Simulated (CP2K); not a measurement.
**GaSiH3F2 (SMILES [F][Ga]([F])[SiH3]) at PM6**

What is the vertical electron affinity of GaSiH3F2 at PM6? 

The results are computed with CP2K 2026.2.

3 further runs of the same task are left out: 3 set aside as unsound or not needed.

### 1 The molecule

GaSiH3F2: 7 atoms, total charge 0, spin state singlet. SMILES: `[F][Ga]([F])[SiH3]`. Geometry: relaxed at PBE0-D4/def2-TZVP.

Bond lengths: F1–Ga2 1.750 Å, Ga2–F3 1.749 Å, Ga2–Si4 2.387 Å, Si4–H5 1.483 Å, Si4–H6 1.483 Å, Si4–H7 1.484 Å. Angles: F1–Ga2–F3 110.4°, F1–Ga2–Si4 124.5°, F3–Ga2–Si4 125.2°, Ga2–Si4–H5 109.3°, Ga2–Si4–H6 108.8°, Ga2–Si4–H7 107.8°, H5–Si4–H6 110.6°, H5–Si4–H7 110.2°, H6–Si4–H7 110.0°.

### 2 Energy and forces at PM6

gas.inp

```
&FORCE_EVAL
  METHOD QUICKSTEP
  &DFT
    &QS
      METHOD PM6
      EPS_DEFAULT 1.0E-10
      &SE
        &COULOMB
          CUTOFF [angstrom] 50
          RC_RANGE [angstrom] 0
        &END COULOMB
        &EXCHANGE
          CUTOFF [angstrom] 50
          RC_RANGE [angstrom] 0
        &END EXCHANGE
      &END SE
    &END QS
    &POISSON
      PERIODIC NONE
      POISSON_SOLVER ANALYTIC
    &END POISSON
    &SCF
      SCF_GUESS ATOMIC
      EPS_SCF 1.0E-06
      MAX_SCF 80
      ADDED_MOS 8
      &DIAGONALIZATION
        ALGORITHM STANDARD
      &END DIAGONALIZATION
      &MIXING
        METHOD DIRECT_P_MIXING
        ALPHA 0.4
      &END MIXING
    &END SCF
    &PRINT
      &MOMENTS
        PERIODIC F
        REFERENCE COM
        MAX_MOMENT 1
      &END MOMENTS
      &MO ON
        ENERGIES T
        OCCUPATION_NUMBERS T
        NDIGITS 6
        &EACH
          QS_SCF 0
        &END EACH
        ADD_LAST NUMERIC
      &END MO
      &HIRSHFELD OFF
      &END HIRSHFELD
    &END PRINT
  &END DFT
  &SUBSYS
    &CELL
      ABC 16 15.3 15.4
      PERIODIC NONE
    &END CELL
    &COORD
      F      8.025150     5.991750     9.417450
      Ga     8.437250     6.836450     7.941450
      F      9.992050     6.299150     7.346150
      Si     7.051350     8.470550     6.888550
      H      7.878650     9.302750     5.982550
      H      6.419850     9.308250     7.936950
      H      6.007950     7.751750     6.115050
    &END COORD
  &END SUBSYS
  &PRINT
    &FORCES ON
    &END FORCES
  &END PRINT
&END FORCE_EVAL

&GLOBAL
  PROJECT gas
  RUN_TYPE ENERGY_FORCE
  PRINT_LEVEL MEDIUM
&END GLOBAL
```

Command:

```
$ OMP_NUM_THREADS=1 cp2k.psmp gas.inp > gas.out
```

What it wrote:

```text
CP2K| version string:                                       CP2K version 2026.2
[...]
 GLOBAL| Method name                                                        CP2K
[...]
 GLOBAL| Run type                                                   ENERGY_FORCE
[...]
                             - Atoms:                                          7
[...]
                             - Spherical basis functions:                     24
[...]
 Number of electrons:                                                         24
[...]
     1 P_Mix/Diag. 0.40E+00    0.0     0.80185068       -37.4416369301 -3.74E+01
[...]
    16 DIIS/Diag.  0.20E-06    0.0     0.00000027       -41.1252580273 -2.51E-11
  *** SCF run converged in    16 steps ***
  Core-core repulsion energy [eV]:                           1034.90891417618559
  Core Hamiltonian energy [eV]:                             -1858.30644298002994
  Two-electron integral energy [eV]:                         -591.35530715274024
  Electronic energy [eV]:                                   -2153.98409655639989
  Total energy [eV]:                                        -1119.07518238021476
  Atomic reference energy [eV]:                              1111.62353944724873
  Heat of formation [kcal/mol]:                              -171.83898189666544
[...]
 SE_DIPOLE| Moment [Debye]          3.10978194      -3.74752539       2.39022950
 SE_DIPOLE| Derivative [a.u.]       0.00000000       0.00000000       0.00000000
 ENERGY| Total FORCE_EVAL ( QS ) energy [hartree]            -41.125258027280069
 FORCES| Atomic forces [hartree/bohr]
 FORCES|   Atom     x               y               z               |f|
 FORCES|      1  2.13094590E-03 -4.74964937E-03  4.61022125E-03   6.95372127E-03
 FORCES|      2 -4.45075433E-02  5.23642473E-02 -3.36750530E-02   7.65306801E-02
 FORCES|      3  5.47469945E-03 -4.22919667E-03  1.09146948E-03   7.00355225E-03
 FORCES|      4  3.47030848E-02 -4.21606474E-02  2.66760338E-02   6.07736378E-02
 FORCES|      5  2.38473542E-03  6.10046588E-04 -5.69156194E-04   2.52647158E-03
 FORCES|      6  3.36461223E-04  6.62839518E-04  2.47124968E-03   2.58062732E-03
 FORCES|      7 -5.22383504E-04 -2.49763996E-03 -6.04764940E-04   2.62237117E-03
 FORCES| Sum    -1.21430643E-16  4.16333634E-16  5.68989300E-16
 FORCES| Total atomic force                                       7.15421498E-16
[...]
```

Wall time 1.1 s (1 thread of Intel Xeon Platinum 8488C (Sapphire Rapids), shared host); peak memory 0.19 GiB.

### 3 The doublet anion

molecule.inp

```
&GLOBAL
   PROJECT molecule
   RUN_TYPE ENERGY_FORCE
   PRINT_LEVEL MEDIUM
&END GLOBAL

&FORCE_EVAL
   METHOD QUICKSTEP
   &DFT
      CHARGE -1
      MULTIPLICITY 2
      UKS T
      &QS
         METHOD PM6
         EPS_DEFAULT 1.0E-10
         &SE
            &COULOMB
               CUTOFF [angstrom] 50
               RC_RANGE [angstrom] 0
            &END COULOMB
            &EXCHANGE
               CUTOFF [angstrom] 50
               RC_RANGE [angstrom] 0
            &END EXCHANGE
         &END SE
      &END QS
      # cluster boundary conditions
      &POISSON
         PERIODIC NONE
         POISSON_SOLVER ANALYTIC
      &END POISSON
      # SCF settings
      &SCF
         SCF_GUESS ATOMIC
         EPS_SCF 1.0E-06
         MAX_SCF 150
         ADDED_MOS 4
         &DIAGONALIZATION
            ALGORITHM STANDARD
         &END DIAGONALIZATION
         &MIXING
            METHOD DIRECT_P_MIXING
            ALPHA 0.4
         &END MIXING
      &END SCF
      &PRINT
         &MOMENTS
            PERIODIC F
            REFERENCE COM
            MAX_MOMENT 1
         &END MOMENTS
         &MO ON
            ENERGIES T
            OCCUPATION_NUMBERS T
            NDIGITS 6
            &EACH
               QS_SCF 0
            &END EACH
            ADD_LAST NUMERIC
         &END MO
         &HIRSHFELD OFF
         &END HIRSHFELD
      &END PRINT
   &END DFT
   # atoms, cell and kinds
   &SUBSYS
      &CELL
         ABC 16 15.3 15.4
         PERIODIC NONE
      &END CELL
      &COORD
         F      8.025150     5.991750     9.417450
         Ga     8.437250     6.836450     7.941450
         F      9.992050     6.299150     7.346150
         Si     7.051350     8.470550     6.888550
         H      7.878650     9.302750     5.982550
         H      6.419850     9.308250     7.936950
         H      6.007950     7.751750     6.115050
      &END COORD
   &END SUBSYS
   # extra output
   &PRINT
      &FORCES ON
      &END FORCES
   &END PRINT
&END FORCE_EVAL
```

Command:

```
$ OMP_NUM_THREADS=1 cp2k.psmp -i molecule.inp > molecule.out 2>&1
```

What it wrote:

```text
CP2K| version string:                                       CP2K version 2026.2
[...]
 GLOBAL| Method name                                                        CP2K
[...]
 GLOBAL| Run type                                                   ENERGY_FORCE
[...]
                             - Atoms:                                          7
[...]
                             - Spherical basis functions:                     24
[...]
 Number of electrons:                                                         13
[...]
     1 P_Mix/Diag. 0.40E+00    0.0     0.58231131       -37.6969711483 -3.77E+01
[...]
    32 DIIS/Diag.  0.39E-06    0.0     0.00000076       -41.1681171599  4.77E-12
  *** SCF run converged in    32 steps ***
  Core-core repulsion energy [eV]:                           1034.90891417618559
  Core Hamiltonian energy [eV]:                             -1900.84113074443849
  Two-electron integral energy [eV]:                         -508.61844424564350
  Electronic energy [eV]:                                   -2155.15035286726015
  Total energy [eV]:                                        -1120.24143869107479
  Atomic reference energy [eV]:                              1111.62353944724873
  Heat of formation [kcal/mol]:                              -198.73349346835195
[...]
 SE_DIPOLE| Moment [Debye]          0.54576323      -0.70919224       0.40901418
 SE_DIPOLE| Derivative [a.u.]       0.00000000       0.00000000       0.00000000
 ENERGY| Total FORCE_EVAL ( QS ) energy [hartree]            -41.168117159947755
 FORCES| Atomic forces [hartree/bohr]
 FORCES|   Atom     x               y               z               |f|
 FORCES|      1 -2.24988813E-03 -1.55588423E-02  2.55750830E-02   3.00204004E-02
 FORCES|      2 -4.47281836E-02  4.56836612E-02 -3.49505211E-02   7.28638884E-02
 FORCES|      3  2.74416705E-02 -1.09014236E-02 -5.71488856E-03   3.00756757E-02
 FORCES|      4  3.69914573E-02 -3.86952911E-02  2.85020382E-02   6.06470086E-02
 FORCES|      5 -1.09348191E-04  9.97297397E-03 -8.74492251E-03   1.32644576E-02
 FORCES|      6 -8.26065122E-03  1.00913567E-02  2.28980092E-03   1.32407336E-02
 FORCES|      7 -9.08505667E-03 -5.92434773E-04 -6.95658996E-03   1.14578959E-02
 FORCES| Sum    -6.66133815E-16  6.93889390E-17  2.91433544E-16
 FORCES| Total atomic force                                       7.30398928E-16
[...]
```

Run time: 1.2 s. Hardware: 1 thread of Intel Xeon Platinum 8488C (Sapphire Rapids), shared host; peak memory 0.19 GiB.

### 4 Summary of results

At PM6:

```
                                                   quantity            value
                             singlet GaSiH3F2: total energy     -41.12526 Eh
                            singlet GaSiH3F2: dipole moment           5.42 D
                              singlet GaSiH3F2: HOMO energy        -11.44 eV
                              singlet GaSiH3F2: LUMO energy         -1.04 eV
                            singlet GaSiH3F2: HOMO–LUMO gap         10.40 eV
singlet GaSiH3F2: heat of formation at this unrelaxed shape  -171.8 kcal/mol
                 singlet GaSiH3F2: largest force on an atom       3.935 eV/Å
                                doublet anion: total energy     -41.16812 Eh
          doublet anion: HOMO energy (highest over α and β)         -1.48 eV
           doublet anion: LUMO energy (lowest over α and β)          4.18 eV
   doublet anion: heat of formation at this unrelaxed shape  -198.7 kcal/mol
                    doublet anion: largest force on an atom       3.747 eV/Å
          vertical electron affinity (to the doublet anion)         1.166 eV
```

What this shows: At fixed nuclei the extra electron is bound by 1.17 eV (113 kJ/mol). The largest force (singlet GaSiH3F2) is 3.94 eV/Å: the shape isn't a stationary point for this species at this level. A minimal valence basis can't be trusted even for the sign of an electron affinity.
